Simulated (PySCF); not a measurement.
# C5H6F3P: runs on many settings, part 2 of 2

PySCF 2.14.0. Atoms count from 0. Earlier steps stand in the parts before.

### 5 TDDFT and polarisability: B97-D/def2-SVPD

The job: settings as JSON, then the geometry in Å.

```
{"job": {"kind": "uv", "xc": "B97-D", "basis": "def2-SVPD", "nstates": 6, "ntriplets": 5, "tda": false, "scf": {"level_shift": 0.2}}, "charge": 0, "multiplicity": 1}
F      2.664761     0.369302    -0.617750
C      1.946346    -0.378693     0.241854
F      2.412245    -0.080085     1.469408
F      2.282312    -1.655020     0.007163
C      0.479721    -0.122307     0.118309
C     -0.423768    -1.039336    -0.197704
C     -1.839941    -0.569483    -0.227913
P     -1.775027     1.304833    -0.240978
C     -0.018939     1.263030     0.407513
H     -0.187889    -2.071923    -0.399165
H     -2.364761    -0.917155     0.668486
H     -2.390553    -0.947759    -1.090767
H     -1.371163     1.368151    -1.584958
H      0.593785     2.034947    -0.062497
H     -0.011544     1.449487     1.487085
```

With the program's defaults for keys left out, this is: TDDFT B97-D/def2-SVPD, vertical, gas phase, core orbitals frozen in the response.

Log:

```text
final grid: 135016 points
cycle   1  E = -834.0883318228  dE =  1.174e+00  |g| = 9.755e-01  |ddm| = 6.981e+00
cycle   2  E = -833.9832768305  dE =  1.051e-01  |g| = 1.347e+00  |ddm| = 3.129e+00
cycle   3  E = -834.2565160990  dE = -2.732e-01  |g| = 2.396e-01  |ddm| = 1.542e+00
cycle   4  E = -834.2672445782  dE = -1.073e-02  |g| = 4.752e-02  |ddm| = 3.499e-01
cycle   5  E = -834.2677065897  dE = -4.620e-04  |g| = 5.916e-03  |ddm| = 9.391e-02
cycle   6  E = -834.2677143404  dE = -7.751e-06  |g| = 3.774e-03  |ddm| = 2.432e-02
cycle   7  E = -834.2677166511  dE = -2.311e-06  |g| = 1.334e-03  |ddm| = 7.420e-03
cycle   8  E = -834.2677169902  dE = -3.391e-07  |g| = 3.743e-04  |ddm| = 3.260e-03
cycle   9  E = -834.2677170210  dE = -3.074e-08  |g| = 9.820e-05  |ddm| = 1.064e-03
cycle  10  E = -834.2677170232  dE = -2.222e-09  |g| = 3.876e-05  |ddm| = 3.981e-04
cycle  11  E = -834.2677170236  dE = -4.575e-10  |g| = 1.027e-05  |ddm| = 1.297e-04
level shift removed, Fock matrix diagonalised once more
converged SCF energy = -834.2677170236

Static polarisability (au): isotropic 85.036, principal 68.358 87.583 99.168

Singlet excitations
state   eV       nm        f      main configurations
  1   4.6921    264.2   0.00069   H->L 0.97
  2   6.0163    206.1   0.02093   H->L+1 0.83
  3   6.0268    205.7   0.01606   H-1->L 0.49, H->L+2 0.26, H-1->L+2 0.10
  4   6.4357    192.7   0.00899   H-1->L+1 0.91
  5   6.4657    191.8   0.07927   H->L+2 0.56, H-1->L+2 0.18, H-1->L 0.11
  6   6.7312    184.2   0.05920   H-1->L+2 0.67, H-3->L 0.14, H-1->L 0.14

Triplet excitations (Tamm-Dancoff, eV): 4.1619 4.6195 5.4585 5.5285 6.4076
```

It took 45 s on 1 thread of Arm Neoverse V2, shared host; peak memory 0.72 GiB.

This run: HOMO -6.23 eV, LUMO -1.60 eV; lowest singlet 4.69 eV.

### 6 NMR shieldings: wB97X/pcSseg-1 in acetone

The job, as its differences from that of step 5:

```diff
@@ -1,2 +1,2 @@
-{"job": {"kind": "uv", "xc": "B97-D", "basis": "def2-SVPD", "nstates": 6, "ntriplets": 5, "tda": false, "scf": {"level_shift": 0.2}}, "charge": 0, "multiplicity": 1}
+{"job": {"kind": "nmr", "xc": "wB97X", "basis": "pcSseg-1", "solvent": "acetone", "pop": true, "scf": {"aux": "def2-qzvpp-jkfit"}}, "charge": 0, "multiplicity": 1}
 F      2.664761     0.369302    -0.617750
```

With the program's defaults for keys left out, this is: GIAO wB97X/pcSseg-1 NMR shielding, non-relativistic, IEF-PCM acetone.

Log:

```text
final grid: 135016 points
cycle   1  E = -834.6796287414  dE =  1.791e+00  |g| = 9.671e-01  |ddm| = 3.599e+00
cycle   2  E = -834.6953794712  dE = -1.575e-02  |g| = 1.048e+00  |ddm| = 1.046e+00
cycle   3  E = -834.8539347752  dE = -1.586e-01  |g| = 6.055e-02  |ddm| = 5.051e-01
cycle   4  E = -834.8547526772  dE = -8.179e-04  |g| = 2.746e-02  |ddm| = 8.928e-02
cycle   5  E = -834.8549353962  dE = -1.827e-04  |g| = 7.160e-03  |ddm| = 4.357e-02
cycle   6  E = -834.8549505675  dE = -1.517e-05  |g| = 2.583e-03  |ddm| = 1.196e-02
cycle   7  E = -834.8549525868  dE = -2.019e-06  |g| = 5.365e-04  |ddm| = 5.681e-03
cycle   8  E = -834.8549527319  dE = -1.451e-07  |g| = 2.242e-04  |ddm| = 1.978e-03
cycle   9  E = -834.8549527470  dE = -1.510e-08  |g| = 7.643e-05  |ddm| = 4.756e-04
cycle  10  E = -834.8549527490  dE = -2.000e-09  |g| = 3.053e-05  |ddm| = 1.958e-04
cycle  11  E = -834.8549527492  dE = -2.658e-10  |g| = 1.467e-05  |ddm| = 5.037e-05
converged SCF energy = -834.8549527492

GIAO shielding tensors (ppm)
atom      isotropic    diamagn.    paramagn.     s11        s22        s33       span
  0 F      259.302     474.071    -214.769    171.685    257.708    348.515    176.830
  1 C       56.958     241.192    -184.233     51.401     57.030     62.445     11.044
  2 F      259.362     473.821    -214.459    172.376    257.111    348.600    176.224
  3 F      268.904     474.233    -205.329    186.882    259.654    360.176    173.294
  4 C       47.680     266.051    -218.370    -53.283     75.344    120.980    174.263
  5 C       40.133     253.517    -213.384    -65.909     38.466    147.842    213.751
  6 C      159.958     254.214     -94.256    135.521    159.301    185.051     49.530
  7 P      403.640     964.411    -560.771    290.751    451.779    468.391    177.640
  8 C      163.064     249.783     -86.719    138.137    164.036    187.019     48.882
  9 H       24.720      32.521      -7.802     21.739     24.250     28.170      6.431
 10 H       28.961      29.769      -0.808     24.261     26.547     36.076     11.814
 11 H       29.099      29.712      -0.612     24.434     26.377     36.487     12.053
 12 H       28.166      29.943      -1.777     24.015     26.339     34.144     10.129
 13 H       29.202      30.079      -0.878     23.965     28.535     35.105     11.140
 14 H       28.995      29.760      -0.765     23.269     28.299     35.417     12.149
```

Wall time 29 s (1 thread of Arm Neoverse V2, shared host); peak memory 1 GiB.

This run: δ C5 150.3, C4 142.8, C1 133.5, C6 30.5, H9 7.07, H12 3.62 ppm.

### 7 Side by side: NMR shifts

Shifts (ppm) of some atoms, chosen among heavy atoms and hydrogens apart, with basis size and wall time:

| run | C5 | C4 | C1 | C6 | C8 | H9 | H12 | functions | time |
| --- | --- | --- | --- | --- | --- | --- | --- | --- | --- |
| PBE0/pcSseg-1 | 145.4 | 144.3 | 132.2 | 32.4 | 29.3 | 6.84 | 3.55 | 190 | 29 s |
| wB97X/pcSseg-1 in acetone | 150.3 | 142.8 | 133.5 | 30.5 | 27.4 | 7.07 | 3.62 | 190 | 29 s |

### 8 Run by run: electronic excitations

Excitations and ground-state properties, with basis size and wall time:

| run | lowest singlet (eV) | brightest (eV) | f | gap (eV) | α (Å³) | μ (D) | functions | time |
| --- | --- | --- | --- | --- | --- | --- | --- | --- |
| PBE0/def2-SVPD | 5.49 | 6.85 | 0.142 | 6.73 | 12.20 | 2.18 | 241 | 44 s |
| PBE/pcSseg-0 | 4.62 | 4.62 | 0.002 | 4.55 | 9.52 | 1.83 | 97 | 11 s |
| B97-D/def2-SVPD | 4.69 | 6.47 | 0.079 | 4.63 | 12.60 | 2.06 | 241 | 45 s |

### 9 Outcome

The summary covers parts 1 to 2.

```
                                                                  quantity                                value
                                    ¹³C shifts against TMS (PBE0/pcSseg-1)  145.4, 144.3, 132.2, 32.4, 29.3 ppm
    ¹H shifts against TMS (PBE0/pcSseg-1, means over atoms taken as alike)           6.84, 3.55, 2.74, 2.70 ppm
 ¹⁹F shifts against CFCl3 (PBE0/pcSseg-1, means over atoms taken as alike)                            -83.8 ppm
                                  ³¹P shifts against H3PO4 (PBE0/pcSseg-1)                            -75.6 ppm
potential on the surface of density 0.002 e/bohr³, 1st and 99th percentile                   -0.76 V and 1.09 V
                                           lowest singlet (PBE0/def2-SVPD)          5.49 eV (226 nm), f = 0.001
                                  brightest single state of those computed          state 4, 6.85 eV, f = 0.142
                                                            lowest triplet                              4.17 eV
                                                  range of the shift of C5                   145.4 to 150.3 ppm
                                               range of the lowest singlet                      4.62 to 5.49 eV
```

Single values in the summary come from the first sound run of each kind (PBE0/pcSseg-1; PBE0/def2-SVPD), which need not be the best level. H9 (hydrogen on an alkene CH) lies farthest downfield among hydrogen, at 6.84 ppm; attached to an sp2 carbon and in the plane of the double bond. At PBE0/pcSseg-1: The widest tensor belongs to C5: span 201 ppm, with a paramagnetic part of -211 ppm. At PBE0/pcSseg-1, counted by nearest atom on the grid, the HOMO lies on P7 64 %; H12 8 %, the LUMO on C4, C5 about 30 % each; H9 8 %. The first singlet state (HOMO→LUMO 0.99) lies at 5.49 eV and is weak; of the 6 states computed, the strongest absorption comes from state 4 at 6.85 eV (the last state computed absorbs too, and its partners may lie past the list). The lowest triplet lies 1.32 eV below the lowest singlet (triplets in Tamm-Dancoff, singlets in full TDDFT). Among the atoms with a shift in every run: Across the 2 runs the shift of C5 moves most, between 145.4 (PBE0/pcSseg-1) and 150.3 ppm (wB97X/pcSseg-1 in acetone). Most of that comes from the computed reference, not from the atom's own shielding. Each shift counts from a reference computed in the same medium, and that reference moves with the solvent too, so shifts and shieldings show the solvent's effect differently. The lowest singlet runs from 4.62 eV (PBE/pcSseg-0) to 5.49 eV (PBE0/def2-SVPD), while the orbital gap spans 4.55 to 6.73 eV. The lowest state need not be the same one in every run. The runs solved for a few states only, so the brightest column depends on that window.
